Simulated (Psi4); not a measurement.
# SiNH2F2 (SMILES [NH][SiH](F)F): UPBE/cc-pCVDZ (sweep point 2)

Aim: the vertical electron affinity of SiNH2F2 at UPBE/cc-pCVDZ (sweep point 2), from 2 runs. Input form: a Python script.

The calculation is run with Psi4 1.11.

### 1 The molecule

The species is SiNH2F2 (6 atoms), meant as a doublet with charge 0. As SMILES, `[NH][SiH](F)F`. The coordinates come from a PBE0-D4/def2-TZVP relaxation. This is one conformer, not always the lowest.

Bond lengths: N1–Si2 1.727 Å, Si2–F3 1.580 Å, Si2–F4 1.587 Å, N1–H5 1.021 Å, Si2–H6 1.473 Å. Angles: N1–Si2–F3 107.9°, N1–Si2–F4 114.0°, F3–Si2–F4 106.4°, N1–Si2–H6 109.2°, F3–Si2–H6 109.9°, F4–Si2–H6 109.3°, Si2–N1–H5 116.5°.

### 2 The energy at UPBE/cc-pCVDZ (sweep point 2)

File f2h2nsi.py:

```python
import psi4

psi4.set_memory('1600 MB')
psi4.set_num_threads(1)
psi4.set_output_file('output.dat', False)

geom = psi4.geometry("""
0 2
N     -0.04799904     1.89293866    -1.70774550
Si     0.35526851    -0.46279393     0.51589523
F      2.98331063    -1.77898817    -0.00888171
F     -1.71700516    -2.62709726     0.39192920
H     -1.84777420     2.18584621    -2.33664635
H      0.35375673     0.66915202     3.05814379
units au
symmetry c1
""")

psi4.set_options(dict(reference='uks', puream=True, scf_type='pk', dft_radial_points=99, dft_spherical_points=590, maxiter=100))

result = psi4.energy("pbe/cc-pCVDZ")
print(f'total energy {result:.8f} hartree = {result * 27.211386:.5f} eV')
for k, v in sorted(psi4.core.scalar_variables().items()):
    print(f'{k:45s} {v:18.10f}')
```

Launch:

```console
$ python f2h2nsi.py
```

output.dat:

```text
Psi4 1.11 release

   => Loading Basis Set <=

    Name: CC-PCVDZ
    Role: ORBITAL
    Keyword: BASIS

         ---------------------------------------------------------
                                   SCF
                              UKS Reference
                        1 Threads,   1525 MiB Core
         ---------------------------------------------------------

  ==> Geometry <==

    Molecular point group: c1
    Full point group: C1

    Geometry (in Bohr), charge = 0, multiplicity = 2:

       Center              X                  Y                   Z               Mass
    ------------   -----------------  -----------------  -----------------  -----------------
         N           -0.436074501186     2.713402430004    -1.689742748320    14.003074004430
         SI          -0.032806951186     0.357669840004     0.533897981680    27.976926534650
         F            2.595235168814    -0.958524399996     0.009121041680    18.998403162730
         F           -2.105080621186    -1.806633489996     0.409931951680    18.998403162730
         H           -2.235849661186     3.006309980004    -2.318643598320     1.007825032230
         H           -0.034318731186     1.489615790004     3.076146541680     1.007825032230

  Running in c1 symmetry.

  Rotational constants: A =      0.23946  B =      0.22821  C =      0.13326 [cm^-1]
  Rotational constants: A =   7178.93791  B =   6841.48720  C =   3994.93146 [MHz]
  Nuclear repulsion =  175.745953263484182

  Charge       = 0
  Multiplicity = 2
  Electrons    = 41
  Nalpha       = 21
  Nbeta        = 20

  ==> Algorithm <==

  SCF Algorithm Type is PK.
  DIIS enabled.
  MOM disabled.
  Fractional occupation disabled.
  Guess Type is SAD.
  Energy threshold   = 1.00e-06
  Density threshold  = 1.00e-06
  Integral threshold = 1.00e-12

  ==> Primary Basis <==

  Basis Set: CC-PCVDZ
    Blend: CC-PCVDZ
    Number of shells: 41
    Number of basis functions: 91
    Number of Cartesian functions: 96
    Spherical Harmonics?: true
    Max angular momentum: 2

  ==> DFT Potential <==

   => LibXC <=

    Version 7.1.2

   => Composite Functional: PBE <=

    PBE GGA Exchange-Correlation Functional

    Deriv               =              1
    GGA                 =           TRUE
    Meta                =          FALSE

    Exchange Hybrid     =          FALSE
    MP2 Hybrid          =          FALSE

   => Exchange Functionals <=

    1.0000     XC_GGA_X_PBE

   => Correlation Functionals <=

    1.0000     XC_GGA_C_PBE

   => LibXC Density Thresholds  <==

    XC_GGA_C_PBE:  1.00E-12
    XC_GGA_X_PBE:  1.00E-15

   => Molecular Quadrature <=

    Radial Scheme          =       TREUTLER
    Pruning Scheme         =           NONE
    Nuclear Scheme         =       TREUTLER

    Blocking Scheme        =         OCTREE
    BS radius alpha        =              1
    Pruning alpha          =              1
    Radial Points          =             99
    Spherical Points       =            590
    Total Points           =         335465
    Total Blocks           =           2488
    Max Points             =            256
    Max Functions          =             83
    Weights Tolerance      =       1.00E-15

  ==> Integral Setup <==

  Using in-core PK algorithm.
   Calculation information:
      Number of atoms:                   6
      Number of AO shells:              41
      Number of primitives:            135
      Number of atomic orbitals:        96
      Number of basis functions:        91

      Integral cutoff                 1.00e-12
      Number of threads:                 1

  Performing in-core PK
  Using 17526782 doubles for integral storage.
  We computed 312295 shell quartets total.
  Whereas there are 371091 unique shell quartets.

  ==> DiskJK: Disk-Based J/K Matrices <==

    J tasked:                  Yes
    K tasked:                   No
    wK tasked:                  No
    Memory [MiB]:              541
    Schwarz Cutoff:          1E-12

  Cached 100.0% of DFT collocation blocks in 0.589 [GiB].

  Minimum eigenvalue in the overlap matrix is 1.8934407943E-02.
  Reciprocal condition number of the overlap matrix is 4.9384507112E-03.
    Using symmetric orthogonalization.

  ==> Pre-Iterations <==

  SCF Guess: Superposition of Atomic Densities via on-the-fly atomic UHF (no occupation information).

   -------------------------
    Irrep   Nso     Nmo
   -------------------------
     A         91      91
   -------------------------
    Total      91      91
   -------------------------

  ==> Iterations <==

                        Total Energy        Delta E     RMS |[F,P]|

   @UKS iter SAD:  -544.31158134853911   -5.44312e+02   0.00000e+00
   @UKS iter   1:  -544.58040678831321   -2.68825e-01   8.33900e-03 ADIIS/DIIS
   @UKS iter   2:  -544.14119707087571    4.39210e-01   1.32861e-02 ADIIS/DIIS
   @UKS iter   3:  -544.78257843460676   -6.41381e-01   1.50011e-03 ADIIS/DIIS
   @UKS iter   4:  -544.78930090050176   -6.72247e-03   7.81860e-04 ADIIS/DIIS
   @UKS iter   5:  -544.79078706693940   -1.48617e-03   3.95469e-04 ADIIS/DIIS
   @UKS iter   6:  -544.79120890750073   -4.21841e-04   4.21803e-05 DIIS
   @UKS iter   7:  -544.79121551590845   -6.60841e-06   1.65646e-05 DIIS
   @UKS iter   8:  -544.79121607816217   -5.62254e-07   1.32206e-05 DIIS
   @UKS iter   9:  -544.79121659694670   -5.18785e-07   1.56540e-06 DIIS
   @UKS iter  10:  -544.79121661233887   -1.53922e-08   3.92324e-07 DIIS
  Energy and wave function converged.

  ==> Post-Iterations <==

   Electrons on quadrature grid:
      Nalpha   =   20.9999998686 ; deviation = -1.314e-07
      Nbeta    =   19.9999998778 ; deviation = -1.222e-07
      Ntotal   =   40.9999997464 ; deviation = -2.536e-07

   @Spin Contamination Metric:   2.392469965E-03
   @S^2 Expected:                7.500000000E-01
   @S^2 Observed:                7.523924700E-01
   @S   Expected:                5.000000000E-01
   @S   Observed:                5.000000000E-01

    Orbital Energies [Eh]
    ---------------------

    Alpha Occupied:

       1A    -65.482754     2A    -24.267240     3A    -24.267034
       4A    -14.032008     5A     -5.129010     6A     -3.541020
       7A     -3.538826     8A     -3.536055     9A     -1.109838
      10A     -1.089805    11A     -0.785013    12A     -0.516712
      13A     -0.443295    14A     -0.428808    15A     -0.421683
      16A     -0.383745    17A     -0.368998    18A     -0.358262
      19A     -0.335803    20A     -0.290307    21A     -0.272109

    Alpha Virtual:

      22A      0.021332    23A      0.026273    24A      0.041165
      25A      0.096058    26A      0.107752    27A      0.229190
      28A      0.281802    29A      0.294488    30A      0.309281
      31A      0.353819    32A      0.393855    33A      0.410262
      34A      0.525316    35A      0.625609    36A      0.662397
      37A      0.701370    38A      0.738351    39A      0.819588
      40A      0.867447    41A      1.028069    42A      1.118186
      43A      1.136856    44A      1.146546    45A      1.169017
      46A      1.230947    47A      1.246123    48A      1.267237
      49A      1.338824    50A      1.422019    51A      1.437806
      52A      1.794920    53A      1.830204    54A      1.889169
      55A      1.953296    56A      2.005741    57A      2.088135
      58A      2.096899    59A      2.236464    60A      2.719934
      61A      3.416897    62A      3.432730    63A      3.442763
      64A      3.445114    65A      3.456042    66A      3.519772
      67A      3.556442    68A      3.613450    69A      3.706605
      70A      3.713160    71A      6.359423    72A      6.515337
      73A      6.556813    74A      9.482961    75A      9.485308
      76A      9.490423    77A      9.492525    78A      9.498864
      79A     10.650572    80A     25.000394    81A     29.001079
      82A     29.087995    83A     29.677014    84A     41.273370
      85A     41.336436    86A     46.920257    87A     46.940024
      88A     46.947485    89A     47.001168    90A     47.013176
      91A     47.014643

    Beta Occupied:

       1A    -65.482875     2A    -24.267162     3A    -24.266783
       4A    -14.015271     5A     -5.129153     6A     -3.541178
       7A     -3.539009     8A     -3.536259     9A     -1.109405
      10A     -1.089425    11A     -0.743308    12A     -0.512846
      13A     -0.438906    14A     -0.425359    15A     -0.417594
      16A     -0.380181    17A     -0.367895    18A     -0.357467
      19A     -0.328261    20A     -0.254235

    Beta Virtual:

      21A     -0.198178    22A      0.027359    23A      0.031414
      24A      0.047853    25A      0.104433    26A      0.117113
      27A      0.233422    28A      0.288067    29A      0.296527
      30A      0.310810    31A      0.355990    32A      0.402302
      33A      0.414686    34A      0.531263    35A      0.633130
      36A      0.670695    37A      0.743218    38A      0.775788
      39A      0.830553    40A      0.880907    41A      1.055383
      42A      1.119359    43A      1.143024    44A      1.155049
      45A      1.182309    46A      1.235313    47A      1.256355
      48A      1.271614    49A      1.346174    50A      1.426807
      51A      1.450810    52A      1.823694    53A      1.875555
      54A      1.903951    55A      1.965320    56A      2.041850
      57A      2.101127    58A      2.136158    59A      2.256214
      60A      2.736678    61A      3.417387    62A      3.432930
      63A      3.442986    64A      3.445200    65A      3.456201
      66A      3.520471    67A      3.556951    68A      3.614192
      69A      3.707154    70A      3.713816    71A      6.359882
      72A      6.515398    73A      6.557378    74A      9.482872
      75A      9.485253    76A      9.490382    77A      9.492463
      78A      9.498755    79A     10.650758    80A     25.023151
      81A     29.043667    82A     29.098440    83A     29.687881
      84A     41.273599    85A     41.336675    86A     46.920365
      87A     46.940079    88A     46.947669    89A     47.001436
      90A     47.013286    91A     47.015060

    Final Occupation by Irrep:
              A
    DOCC [    20 ]
    SOCC [     1 ]
    NA   [    21 ]
    NB   [    20 ]

  @UKS Final Energy:  -544.79121661233887

   => Energetics <=

    Nuclear Repulsion Energy =            175.7459532634841821
    One-Electron Energy =               -1105.2687193966285122
    Two-Electron Energy =                 433.9424559812467805
    DFT Exchange-Correlation Energy =     -49.2109064604412723
    Empirical Dispersion Energy =           0.0000000000000000
    VV10 Nonlocal Energy =                  0.0000000000000000
    Total Energy =                       -544.7912166123388715

  UHF NO Occupations:
  HONO-2 :   19  A 1.9998108
  HONO-1 :   20  A 1.9992544
  HONO-0 :   21  A 1.0000000
  LUNO+0 :   22  A 0.0007456
  LUNO+1 :   23  A 0.0001892
  LUNO+2 :   24  A 0.0001719
  LUNO+3 :   25  A 0.0000847

Computation Completed

Properties will be evaluated at   0.000000,   0.000000,   0.000000 [a0]

Properties computed using the SCF density matrix

 Multipole Moments:

 ------------------------------------------------------------------------------------
     Multipole            Electronic (a.u.)      Nuclear  (a.u.)        Total (a.u.)
 ------------------------------------------------------------------------------------

 L = 1.  Multiply by 2.5417464519 to convert [e a0] to [Debye]
 Dipole X            :          0.7931390           -1.3705963           -0.5774573
 Dipole Y            :         -3.2250500            3.6106995            0.3856496
 Dipole Z            :         -0.0919241            0.1753524            0.0834283
 Magnitude           :                                                    0.6993874

 ------------------------------------------------------------------------------------

	total time  =         23 seconds =       0.38 minutes
```

Standard output:

```text
total energy -544.79121661 hartree = -14824.52408 eV
CURRENT ENERGY                                   -544.7912166123
CURRENT REFERENCE ENERGY                         -544.7912166123
DD SOLVATION ENERGY                                 0.0000000000
DFT FUNCTIONAL TOTAL ENERGY                      -544.7912166123
DFT TOTAL ENERGY                                 -544.7912166123
DFT VV10 ENERGY                                     0.0000000000
DFT XC ENERGY                                     -49.2109064604
GRID ELECTRONS ALPHA                               20.9999998686
GRID ELECTRONS BETA                                19.9999998778
GRID ELECTRONS TOTAL                               40.9999997464
NUCLEAR REPULSION ENERGY                          175.7459532635
ONE-ELECTRON ENERGY                             -1105.2687193966
PCM POLARIZATION ENERGY                             0.0000000000
PE ENERGY                                           0.0000000000
SCF ITERATION ENERGY                             -544.7912166123
SCF ITERATIONS                                     10.0000000000
SCF TOTAL ENERGY                                 -544.7912166123
TWO-ELECTRON ENERGY                               433.9424559812
XC GRID RADIAL POINTS                              99.0000000000
XC GRID SPHERICAL POINTS                          590.0000000000
XC GRID TOTAL POINTS                           335465.0000000000
```

It took 25 s on 1 thread of AMD EPYC 7R43 (Zen 3), shared host; peak memory 1.1 GiB.

(Continued in part 2 of 2.)
